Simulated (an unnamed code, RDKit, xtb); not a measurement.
# Isomers of C4H7FN2Si, a sample narrowed down, part 2 of 2

Which of a sample of isomers of C4H7FN2Si is the most stable in the gas at 298.15 K, and what are its properties? The sample is small against all isomers, and the most stable one of this formula need not be in it.

xtb, the unnamed code and PySCF; isolated molecules. The steps go on from the part before.

### 10 c286a at MP2/def2-TZVPP

File input.yaml:

```yaml
crystal:
  periodic: [false, false, false]
  atoms:
    - {symbol: C, position_ang: [-0.941266, 0.262360, 2.915969]}
    - {symbol: C, position_ang: [-0.028265, 0.385080, 1.791205]}
    - {symbol: C, position_ang: [-0.668733, 0.999539, 0.510890]}
    - {symbol: C, position_ang: [0.276754, 0.740814, -0.674730]}
    - {symbol: F, position_ang: [-0.349526, -2.463417, 1.228574]}
    - {symbol: N, position_ang: [-1.674303, 0.154391, 3.808533]}
    - {symbol: "N", position_ang: [0.853246, -0.592084, -0.486809]}
    - {symbol: Si, position_ang: [0.707916, -1.231989, 1.095339]}
    - {symbol: H, position_ang: [0.828814, 1.007070, 2.111920]}
    - {symbol: H, position_ang: [-0.870313, 2.074485, 0.635971]}
    - {symbol: H, position_ang: [-1.635203, 0.502379, 0.328973]}
    - {symbol: H, position_ang: [-0.283620, 0.810033, -1.623140]}
    - {symbol: H, position_ang: [1.063952, 1.520258, -0.708992]}
    - {symbol: H, position_ang: [1.378674, -0.979369, -1.261650]}
    - {symbol: H, position_ang: [1.956384, -1.735807, 1.710972]}
basis:
  gaussian: {orbitals: def2-TZVPP}
correlation: {method: mp2, frozen_orbitals: {Si: 5, F: 1, H: 0, "N": 1, C: 1}}
```

Run with:

```bash
$ dft run input.yaml --threads 4 --pin off --max-ram 7830MiB --events-out events.jsonl --progress --plain --runs-dir runs
```

Output:

```text
Warning: RAYON_NUM_THREADS=4 ignored (pool sized by the plan → 4); use --threads N
Functional definition: HF
  name "HF"
  exchange = exact_x
  correlation = 0
2149 factors; integrals over basis functions are off by at most 1.1e-3 eV
mean field evaluation 1: about -17764.0800 eV, gradient 5.2e1 eV
mean field evaluation 2: about -17764.5239 eV, gradient 5.2e1 eV
mean field evaluation 4: about -17770.7913 eV, gradient 7.1e0 eV
mean field evaluation 8: about -17770.9607 eV, gradient 5.5e-1 eV
mean field evaluation 16: about -17770.9620 eV, gradient 2.3e-6 eV
mean field -17770.96202588 eV, -653.0708088605 hartree, gradient 2.3e-6 eV, S^2 0.000000; 0 other end points of the search recorded, 0 dependent functions left out
12 core orbitals not correlated: weight in the atoms' cores, before any rotation towards them, 1.000 or more for the frozen orbitals, at most 0.000 for the correlated occupied ones
reference -17770.96202588 eV, -653.0708088605 hartree; 22, 22 occupied and 323, 323 virtual orbitals, 2149 factors
second order -38.41097938 eV of doubles, -0.00000000 eV of singles
Total energy: -17809.37300526 eV, -654.4823863169 hartree
```

It took 8.4 s on 4 threads of Arm Neoverse V2, shared host; peak memory 1.4 GiB.

### 11 c292a at CCSD(T)/def2-SVP

File input.yaml:

```yaml
crystal:
  periodic: [false, false, false]
  atoms:
    - {symbol: C, position_ang: [-1.882006, 0.360099, 0.986903]}
    - {symbol: C, position_ang: [-1.244807, -0.704423, 0.196495]}
    - {symbol: C, position_ang: [-0.239546, -1.510774, 1.067882]}
    - {symbol: C, position_ang: [-0.462131, -0.105383, -1.010510]}
    - {symbol: F, position_ang: [2.390095, -0.421428, -1.335246]}
    - {symbol: "N", position_ang: [-2.385025, 1.200830, 1.605953]}
    - {symbol: "N", position_ang: [0.998650, -0.741028, 1.094229]}
    - {symbol: Si, position_ang: [1.270887, 0.203270, -0.318410]}
    - {symbol: H, position_ang: [-2.052366, -1.371800, -0.148863]}
    - {symbol: H, position_ang: [-0.116500, -2.515223, 0.614316]}
    - {symbol: H, position_ang: [-0.642143, -1.660331, 2.082472]}
    - {symbol: H, position_ang: [1.648744, -0.944670, 1.843650]}
    - {symbol: H, position_ang: [1.748020, 1.581590, -0.063919]}
    - {symbol: H, position_ang: [-0.972810, 0.765801, -1.444516]}
    - {symbol: H, position_ang: [-0.374119, -0.864672, -1.806305]}
basis:
  gaussian:
    orbitals: def2-SVP
total_charge: 0
correlation:
  method: ccsd_t
  frozen_orbitals: {Si: 5, F: 1, H: 0, "N": 1, C: 1}
```

Run with:

```bash
$ dft run input.yaml --threads 4 --pin off --max-ram 7830MiB --events-out events.jsonl --progress --plain --runs-dir runs
```

Output, cut to the lines that bear on the results:

```text
Warning: RAYON_NUM_THREADS=4 ignored (pool sized by the plan → 4); use --threads N
[... 2 set-up lines as earlier in the session ...]
[...]
1527 factors; integrals over basis functions are off by at most 1.1e-3 eV
[...]
mean field -17756.30103034 eV, -652.5320272120 hartree, gradient 1.2e-6 eV, S^2 0.000000; 0 other end points of the search recorded, 0 dependent functions left out
12 core orbitals not correlated: weight in the atoms' cores, before any rotation towards them, 1.000 or more for the frozen orbitals, at most 0.000 for the correlated occupied ones
reference -17756.30103034 eV, -652.5320272120 hartree; 22, 22 occupied and 117, 117 virtual orbitals, 1527 factors
second order -30.87181473 eV of doubles, -0.00000000 eV of singles
cycle   1  -31.25045751 eV  change   -3.8e-1 eV  update   1.3e-1
[...]
cycle   9  -32.29327999 eV  change   -1.2e-7 eV  update   2.7e-5
perturbative correction -1.05946334 eV, -0.0389345597 hartree
Total energy: -17789.65377368 eV, -653.7577179223 hartree
```

It took 31 s on 4 threads of Arm Neoverse V2, shared host; peak memory 1.5 GiB.

### 12 Putting it together

Energies in kcal/mol from c286a; G adds the thermal terms to the CCSD(T)/def2-SVP + MP2/def2-TZVPP - MP2/def2-SVP energy. The columns left of the relaxed level are at the tight-binding geometries.

```tsv
label	SMILES	spin	GFN2-xTB	HF/STO-3G	r2SCAN-D4/def2-SVP	B3LYP/def2-SVP	HF/def2-SVP	MP2/def2-SVP	CCSD(T)/def2-SVP + MP2/def2-TZVPP - MP2/def2-SVP	G	share at equilibrium	T1
c286a	N#C[C@@H]1CCN[Si@@H]1F	singlet	0.0	0.0	0.0	0.0	0.0	0.0	0.0	0.0	50.2 %	0.012
c292a	N#C[C@@H]1CN[Si@@H](F)C1	singlet	1.6	2.4	1.8	1.5	0.9	0.4	0.6	0.0	49.8 %	0.012
c330a	N[SiH2]n1ccc(F)c1	singlet	6.6	26.0	25.5	26.9	37.6	37.1	37.7	34.0	< 0.1 %	0.012
```

Lowest found: c286a, `N#C[C@@H]1CCN[Si@@H]1F`, a singlet. Bond lengths: C1–C2 1.454 Å, C2–C3 1.558 Å, C3–C4 1.538 Å, C1–N6 1.160 Å, C4–N7 1.464 Å, C2–Si8 1.908 Å, F5–Si8 1.629 Å, N7–Si8 1.713 Å, C2–H9 1.106 Å, C3–H10 1.101 Å, C3–H11 1.102 Å, C4–H12 1.104 Å, C4–H13 1.108 Å, N7–H14 1.013 Å, Si8–H15 1.480 Å. Some angles: C1–C2–C3 114.3°, C1–C2–Si8 116.9°, C3–C2–Si8 101.1°, C2–C1–N6 179.4°, C2–C3–C4 108.3°, C3–C4–N7 107.2°, C4–N7–Si8 115.2°, C2–Si8–F5 111.1°, C2–Si8–N7 93.0°, F5–Si8–N7 114.4°.

```xyz
15

C    -0.9413    0.2624    2.9160
C    -0.0283    0.3851    1.7912
C    -0.6687    0.9995    0.5109
C     0.2768    0.7408   -0.6747
F    -0.3495   -2.4634    1.2286
N    -1.6743    0.1544    3.8085
N     0.8532   -0.5921   -0.4868
Si    0.7079   -1.2320    1.0953
H     0.8288    1.0071    2.1119
H    -0.8703    2.0745    0.6360
H    -1.6352    0.5024    0.3290
H    -0.2836    0.8100   -1.6231
H     1.0640    1.5203   -0.7090
H     1.3787   -0.9794   -1.2616
H     1.9564   -1.7358    1.7110
```

### 13 What came out

This closing draws on all 2 parts.

```
                                 quantity                                                                     value
                   lowest structure found                                           N#C[C@@H]1CCN[Si@@H]1F, singlet
                            next finalist               N#C[C@@H]1CN[Si@@H](F)C1, singlet, 0.0 kcal/mol higher in G
share at equilibrium, among the finalists                                                                    50.2 %
                                   funnel  17 starts, 17 minima at GFN2-xTB, 16 screening runs, 3 relaxed, 3 ranked
```

In words: The lowest structure found is `N#C[C@@H]1CCN[Si@@H]1F`. Its margin of 0.0 kcal/mol is inside the likely error of CCSD(T)/def2-SVP + MP2/def2-TZVPP - MP2/def2-SVP with harmonic terms (about 1.5 kcal/mol), so the order of the first two is not settled. GFN2-xTB, HF/STO-3G, r2SCAN-D4/def2-SVP, B3LYP/def2-SVP, HF/def2-SVP and MP2/def2-SVP already put its bonding pattern lowest among the structures in one piece. Lowest found is not proven lowest: the search is finite, and each finalist counts with one conformer. Only 14 drawn patterns were tried, so whole families of isomers are missing, and the result ranks this sample alone.
